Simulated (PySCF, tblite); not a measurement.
# FGeHSe: diradical character, part 3 of 3

tblite 0.8.0 and PySCF 2.14.0. Atoms count from 0.

## 17. Diradical character: TPSS/def2-SVP, geometry of multiplicity 1

Job settings and geometry (Å):

```
{"job": {"kind": "bs", "xc": "TPSS", "basis": "def2-SVP", "rks": true, "grid": 2}, "charge": 0, "high_spin_multiplicity": 3}
Ge     1.093140     0.329647     0.802769
F      1.398098    -0.040377    -0.893498
Se    -1.268062     0.028276     0.738109
H     -1.202708    -0.308001    -0.693088
```

With the program's defaults for keys left out, this is: TPSS/def2-SVP high-spin, broken-symmetry and restricted single points, gas phase.

Standard output:

```text
high-spin state, multiplicity 3
final grid: 43088 points
cycle   1  E = -4578.2197351762  dE = -1.682e-02  |g| = 2.860e-01  |ddm| = 6.201e-01
cycle   2  E = -4578.1568885221  dE =  6.285e-02  |g| = 4.908e-01  |ddm| = 5.665e-01
cycle   3  E = -4578.2438757026  dE = -8.699e-02  |g| = 9.882e-02  |ddm| = 4.005e-01
cycle   4  E = -4578.2459704602  dE = -2.095e-03  |g| = 2.458e-02  |ddm| = 7.187e-02
cycle   5  E = -4578.2461884554  dE = -2.180e-04  |g| = 1.010e-02  |ddm| = 4.180e-02
cycle   6  E = -4578.2462591682  dE = -7.071e-05  |g| = 2.675e-03  |ddm| = 1.847e-02
cycle   7  E = -4578.2462619957  dE = -2.828e-06  |g| = 3.108e-04  |ddm| = 2.942e-03
cycle   8  E = -4578.2462620389  dE = -4.325e-08  |g| = 1.247e-04  |ddm| = 5.058e-04
cycle   9  E = -4578.2462620478  dE = -8.883e-09  |g| = 4.989e-05  |ddm| = 1.713e-04
converged SCF energy = -4578.2462620478

broken-symmetry state, M_S = 0, start: spins of the second site flipped
final grid: 43088 points
cycle   1  E = -4578.3389037521  dE = -1.041e-01  |g| = 8.118e-02  |ddm| = 1.152e+00
cycle   2  E = -4578.3245791889  dE =  1.432e-02  |g| = 1.707e-01  |ddm| = 3.961e-01
cycle   3  E = -4578.3468358724  dE = -2.226e-02  |g| = 2.644e-02  |ddm| = 2.798e-01
cycle   4  E = -4578.3474090770  dE = -5.732e-04  |g| = 2.222e-02  |ddm| = 6.618e-02
cycle   5  E = -4578.3476857938  dE = -2.767e-04  |g| = 1.027e-02  |ddm| = 3.617e-02
cycle   6  E = -4578.3477907634  dE = -1.050e-04  |g| = 3.810e-03  |ddm| = 2.734e-02
cycle   7  E = -4578.3478063927  dE = -1.563e-05  |g| = 8.939e-04  |ddm| = 1.449e-02
cycle   8  E = -4578.3478072243  dE = -8.316e-07  |g| = 1.318e-04  |ddm| = 3.041e-03
cycle   9  E = -4578.3478072362  dE = -1.193e-08  |g| = 6.011e-05  |ddm| = 3.498e-04
cycle  10  E = -4578.3478072388  dE = -2.520e-09  |g| = 1.896e-05  |ddm| = 9.706e-05
converged SCF energy = -4578.3478072388

<S^2> high spin = 2.0035, broken symmetry = 0.0000
E(HS) - E(BS) = 22286.59 cm-1
J_noodleman = -22286.59 cm-1
J_unprojected = -11143.30 cm-1
J_yamaguchi = -11123.65 cm-1

restricted closed-shell singlet
final grid: 43088 points
cycle   1  E = -4578.3120791955  dE =  2.688e-02  |g| = 3.066e-01  |ddm| = 6.696e-01
cycle   2  E = -4578.2317503942  dE =  8.033e-02  |g| = 5.825e-01  |ddm| = 1.314e+00
cycle   3  E = -4578.3464933643  dE = -1.147e-01  |g| = 5.147e-02  |ddm| = 8.306e-01
cycle   4  E = -4578.3474660651  dE = -9.727e-04  |g| = 3.496e-02  |ddm| = 1.339e-01
cycle   5  E = -4578.3477620862  dE = -2.960e-04  |g| = 1.477e-02  |ddm| = 4.318e-02
cycle   6  E = -4578.3478058016  dE = -4.372e-05  |g| = 2.235e-03  |ddm| = 1.300e-02
cycle   7  E = -4578.3478071868  dE = -1.385e-06  |g| = 3.864e-04  |ddm| = 3.000e-03
cycle   8  E = -4578.3478072345  dE = -4.766e-08  |g| = 1.067e-04  |ddm| = 6.415e-04
cycle   9  E = -4578.3478072389  dE = -4.459e-09  |g| = 3.051e-05  |ddm| = 1.741e-04
converged SCF energy = -4578.3478072389
```

It took 25 s on 1 thread of Arm Neoverse N1, shared host; peak memory 0.39 GiB.

The broken-symmetry state collapsed to a closed shell, so its J has no meaning.

In short:

```tsv
quantity	value
closed shell less high spin	-63.7 kcal/mol
```

## 18. Diradical character: LC-wPBE/def2-SVP, grid 1, geometry of multiplicity 1

Job settings and geometry (Å):

```
{"job": {"kind": "bs", "xc": "LC-wPBE", "basis": "def2-SVP", "rks": true, "grid": 1}, "charge": 0, "high_spin_multiplicity": 3}
Ge     1.093140     0.329647     0.802769
F      1.398098    -0.040377    -0.893498
Se    -1.268062     0.028276     0.738109
H     -1.202708    -0.308001    -0.693088
```

Method: LC-wPBE/def2-SVP high-spin, broken-symmetry and restricted single points, gas phase.

Standard output:

```text
high-spin state, multiplicity 3
final grid: 22520 points
cycle   1  E = -4577.5536095534  dE = -1.454e+00  |g| = 5.272e-01  |ddm| = 1.655e+00
cycle   2  E = -4577.5120654103  dE =  4.154e-02  |g| = 6.967e-01  |ddm| = 8.249e-01
cycle   3  E = -4577.6569523602  dE = -1.449e-01  |g| = 5.618e-02  |ddm| = 4.262e-01
cycle   4  E = -4577.6586390899  dE = -1.687e-03  |g| = 2.642e-02  |ddm| = 6.884e-02
cycle   5  E = -4577.6591853839  dE = -5.463e-04  |g| = 8.842e-03  |ddm| = 4.075e-02
cycle   6  E = -4577.6593384288  dE = -1.530e-04  |g| = 4.078e-03  |ddm| = 2.464e-02
cycle   7  E = -4577.6593975693  dE = -5.914e-05  |g| = 2.053e-03  |ddm| = 1.811e-02
cycle   8  E = -4577.6594192139  dE = -2.164e-05  |g| = 1.238e-03  |ddm| = 1.231e-02
cycle   9  E = -4577.6594260599  dE = -6.846e-06  |g| = 5.658e-04  |ddm| = 7.686e-03
cycle  10  E = -4577.6594279937  dE = -1.934e-06  |g| = 1.749e-04  |ddm| = 5.265e-03
cycle  11  E = -4577.6594281365  dE = -1.428e-07  |g| = 8.193e-05  |ddm| = 1.412e-03
cycle  12  E = -4577.6594281452  dE = -8.726e-09  |g| = 3.538e-05  |ddm| = 2.069e-04
converged SCF energy = -4577.6594281452

broken-symmetry state, M_S = 0, start: spins of the second site flipped
final grid: 22520 points
cycle   1  E = -4577.7091054329  dE = -6.431e-02  |g| = 7.736e-02  |ddm| = 4.616e-01
cycle   2  E = -4577.7323591905  dE = -2.325e-02  |g| = 5.127e-02  |ddm| = 2.725e-01
cycle   3  E = -4577.7434986790  dE = -1.114e-02  |g| = 4.042e-02  |ddm| = 1.961e-01
cycle   4  E = -4577.7513065999  dE = -7.808e-03  |g| = 2.177e-02  |ddm| = 2.177e-01
cycle   5  E = -4577.7547509172  dE = -3.444e-03  |g| = 1.366e-02  |ddm| = 1.678e-01
cycle   6  E = -4577.7561642060  dE = -1.413e-03  |g| = 7.954e-03  |ddm| = 1.390e-01
cycle   7  E = -4577.7564210464  dE = -2.568e-04  |g| = 3.094e-03  |ddm| = 6.584e-02
cycle   8  E = -4577.7564459813  dE = -2.493e-05  |g| = 1.345e-03  |ddm| = 1.514e-02
cycle   9  E = -4577.7564502327  dE = -4.251e-06  |g| = 3.784e-04  |ddm| = 6.857e-03
cycle  10  E = -4577.7564509496  dE = -7.169e-07  |g| = 1.255e-04  |ddm| = 3.190e-03
cycle  11  E = -4577.7564510139  dE = -6.436e-08  |g| = 3.974e-05  |ddm| = 8.872e-04
cycle  12  E = -4577.7564510183  dE = -4.400e-09  |g| = 1.566e-05  |ddm| = 2.077e-04
converged SCF energy = -4577.7564510183

<S^2> high spin = 2.0134, broken symmetry = 0.0000
E(HS) - E(BS) = 21294.06 cm-1
J_noodleman = -21294.06 cm-1
J_unprojected = -10647.03 cm-1
J_yamaguchi = -10576.17 cm-1

restricted closed-shell singlet
final grid: 22520 points
cycle   1  E = -4577.7545974039  dE = -5.452e-03  |g| = 8.840e-02  |ddm| = 3.002e-01
cycle   2  E = -4577.7555101830  dE = -9.128e-04  |g| = 8.021e-02  |ddm| = 1.706e-01
cycle   3  E = -4577.7563614916  dE = -8.513e-04  |g| = 8.775e-03  |ddm| = 5.967e-02
cycle   4  E = -4577.7564191538  dE = -5.766e-05  |g| = 5.849e-03  |ddm| = 1.663e-02
cycle   5  E = -4577.7564441156  dE = -2.496e-05  |g| = 2.653e-03  |ddm| = 1.281e-02
cycle   6  E = -4577.7564504756  dE = -6.360e-06  |g| = 6.894e-04  |ddm| = 8.463e-03
cycle   7  E = -4577.7564509402  dE = -4.647e-07  |g| = 3.365e-04  |ddm| = 2.437e-03
cycle   8  E = -4577.7564510139  dE = -7.365e-08  |g| = 6.675e-05  |ddm| = 1.008e-03
cycle   9  E = -4577.7564510191  dE = -5.182e-09  |g| = 1.733e-05  |ddm| = 2.753e-04
converged SCF energy = -4577.7564510191
```

Run time: 20 s. Hardware: 1 thread of Arm Neoverse N1, shared host; peak memory 0.39 GiB.

The broken-symmetry state collapsed to a closed shell, so its J has no meaning.

Key values:

```tsv
quantity	value
closed shell less high spin	-60.9 kcal/mol
```

## 19. Diradical character: CASSCF and SC-NEVPT2/LANL2DZ (2,2), geometry of multiplicity 1

Job settings and geometry (Å):

```
{"job": {"kind": "cas", "basis": "LANL2DZ", "active": "magnetic", "x2c": false, "conv": 0.003}, "charge": 0, "high_spin_multiplicity": 3}
Ge     1.093140     0.329647     0.802769
F      1.398098    -0.040377    -0.893498
Se    -1.268062     0.028276     0.738109
H     -1.202708    -0.308001    -0.693088
```

Level: CASSCF and SC-NEVPT2/LANL2DZ spin states, gas phase.

Standard output:

```text
start orbitals: natural orbitals of the high-spin HF determinant (converged)
active space: 2 electrons in 2 orbitals, 9 closed; orbitals optimised for multiplicities 3 1
macro   0  E = -112.6769147804  dE =  0.000e+00  |g| = 7.943e-02
macro   1  E = -112.6786415971  dE = -1.727e-03  |g| = 2.626e-02
macro   2  E = -112.6791088642  dE = -4.673e-04  |g| = 1.183e-02
macro   3  E = -112.6791717162  dE = -6.285e-05  |g| = 5.510e-03
macro   4  E = -112.6791872104  dE = -1.549e-05  |g| = 2.602e-03
macro   5  E = -112.6791892606  dE = -2.050e-06  |g| = 1.652e-03
CASSCF converged, mean energy = -112.6791892606
2S+1 = 3  root 0  E(CAS) = -112.63802160  E(NEVPT2) = -112.82521180  occupations 1.000 1.000
2S+1 = 1  root 0  E(CAS) = -112.72035692  E(NEVPT2) = -112.91316850  occupations 1.966 0.034
2S+1 = 1  root 1  E(CAS) = -112.55325016  E(NEVPT2) = -112.76424953  occupations 1.000 1.000
2S+1 = 1  root 2  E(CAS) = -112.39146485  E(NEVPT2) = -112.60132814  occupations 1.966 0.034
D(spin-spin) = -0.1415 cm-1, E/D = 0.263
```

Wall time 0.9 s (1 thread of Arm Neoverse N1, shared host); peak memory 0.39 GiB.

In short:

```tsv
quantity	value
low less high spin (NEVPT2)	-55.2 kcal/mol
diradical index y0	0.03
```

## 20. Diradical character (FGeHSe (quintet)): CASSCF and SC-NEVPT2/def2-SVP (4,4), other SCF options, geometry of multiplicity 1

Job settings and geometry (Å):

```
{"job": {"kind": "cas", "basis": "def2-SVP", "active": "magnetic", "max": 8, "scf": {"max_cycle": 69}, "max_cycle": 30}, "charge": 0, "high_spin_multiplicity": 5}
Ge     1.093140     0.329647     0.802769
F      1.398098    -0.040377    -0.893498
Se    -1.268062     0.028276     0.738109
H     -1.202708    -0.308001    -0.693088
```

Method: CASSCF and SC-NEVPT2/def2-SVP spin states, gas phase.

Standard output:

```text
start orbitals: natural orbitals of the high-spin HF determinant (converged)
active space: 4 electrons in 4 orbitals, 36 closed; orbitals optimised for multiplicities 5 3 1
macro   0  E = -4574.5159348059  dE =  0.000e+00  |g| = 3.019e-01
macro   1  E = -4574.5272431284  dE = -1.131e-02  |g| = 1.439e-01
macro   2  E = -4574.5286074642  dE = -1.364e-03  |g| = 4.612e-02
macro   3  E = -4574.5289045991  dE = -2.971e-04  |g| = 1.590e-02
macro   4  E = -4574.5290529009  dE = -1.483e-04  |g| = 1.372e-02
macro   5  E = -4574.5292155021  dE = -1.626e-04  |g| = 1.422e-02
macro   6  E = -4574.5293554212  dE = -1.399e-04  |g| = 1.542e-02
macro   7  E = -4574.5294995297  dE = -1.441e-04  |g| = 1.133e-02
macro   8  E = -4574.5296095939  dE = -1.101e-04  |g| = 1.026e-02
macro   9  E = -4574.5296730740  dE = -6.348e-05  |g| = 7.600e-03
macro  10  E = -4574.5296938217  dE = -2.075e-05  |g| = 3.534e-03
macro  11  E = -4574.5296995010  dE = -5.679e-06  |g| = 1.781e-03
macro  12  E = -4574.5297010255  dE = -1.524e-06  |g| = 1.146e-03
macro  13  E = -4574.5297017739  dE = -7.484e-07  |g| = 8.006e-04
macro  14  E = -4574.5297020007  dE = -2.268e-07  |g| = 5.208e-04
macro  15  E = -4574.5297020536  dE = -5.287e-08  |g| = 2.688e-04
CASSCF converged, mean energy = -4574.5297020536
2S+1 = 5  root 0  E(CAS) = -4574.37159794  E(NEVPT2) = -4574.97738975  occupations 1.000 1.000 1.000 1.000
2S+1 = 3  root 0  E(CAS) = -4574.56225356  E(NEVPT2) = -4575.17726224  occupations 1.998 1.000 1.000 0.002
2S+1 = 1  root 0  E(CAS) = -4574.65525467  E(NEVPT2) = -4575.28037791  occupations 1.989 1.952 0.051 0.008
D(spin-spin) = 0.0757 cm-1, E/D = 0.139
```

Wall time 5.5 s (1 thread of Arm Neoverse N1, shared host); peak memory 0.39 GiB.

What is wrong: the input is at fault (high-spin multiplicity too high), so its values are no properties of the molecule.

## 21. The levels compared

J for H = −2J S1·S2; the gap is low spin less high spin (projected; unprojected where the broken-symmetry state collapsed; or NEVPT2):

```tsv
step	level	geometry	J (cm⁻¹)	gap (kcal/mol)	time
5	CASSCF and SC-NEVPT2/def2-SVP (2,2)	geometry of multiplicity 3	–	-37.6	5.9 s
8	M06-2X/def2-SVP	geometry of multiplicity 3	–	-33.5	21 s
9	TPSS/def2-SVP	geometry of multiplicity 3	–	-36.8	26 s
10	LC-wPBE/def2-SVP, grid 1	geometry of multiplicity 3	–	-35.5	22 s
11	CASSCF and SC-NEVPT2/LANL2DZ (2,2)	geometry of multiplicity 3	–	-28.5	0.9 s
13	CASSCF and SC-NEVPT2/def2-SVP (2,2)	geometry of multiplicity 1	–	-63.3	5.7 s
15	HF/def2-SVP	geometry of multiplicity 1	–	-49.3	3.2 s
16	M06-2X/def2-SVP	geometry of multiplicity 1	–	-59.7	20 s
17	TPSS/def2-SVP	geometry of multiplicity 1	–	-63.7	25 s
18	LC-wPBE/def2-SVP, grid 1	geometry of multiplicity 1	–	-60.9	20 s
19	CASSCF and SC-NEVPT2/LANL2DZ (2,2)	geometry of multiplicity 1	–	-55.2	0.9 s
```

CASSCF times leave out a start SCF that an earlier step had already made.

## 22. Outcome

The summary covers parts 1 to 3.

```
                                                                                             quantity                               value
low less high spin (NEVPT2) (step 5, CASSCF and SC-NEVPT2/def2-SVP (2,2), geometry of multiplicity 3)                      -37.6 kcal/mol
         diradical index y0 (step 5, CASSCF and SC-NEVPT2/def2-SVP (2,2), geometry of multiplicity 3)                                0.08
               zero-field D (step 5, CASSCF and SC-NEVPT2/def2-SVP (2,2), geometry of multiplicity 3)                         -1.963 cm⁻¹
                relaxed multiplicity 1 less 3 (PBE0-D3(BJ)/def2-SVP, unprojected, ⟨S²⟩ 0.00 and 2.01)                      -53.6 kcal/mol
                                                                                                 runs  0 failed, 2 ended on unsound input
```

In words: Step 6 is set aside for J and the spin gap: the orbitals were optimised for multiplicity 3 alone, so the other state lies too high. Step 7 is set aside for J and the spin gap: the broken-symmetry state has ⟨S²⟩ 0.21 where antiparallel sites give about 1.0, so the electrons meant to stay apart are largely paired. In steps 5, 11, 13, 19 y0 is under 0.15: in the low-spin state the magnetic electrons pair up in one orbital, so J is a formal number and only the gap is given.
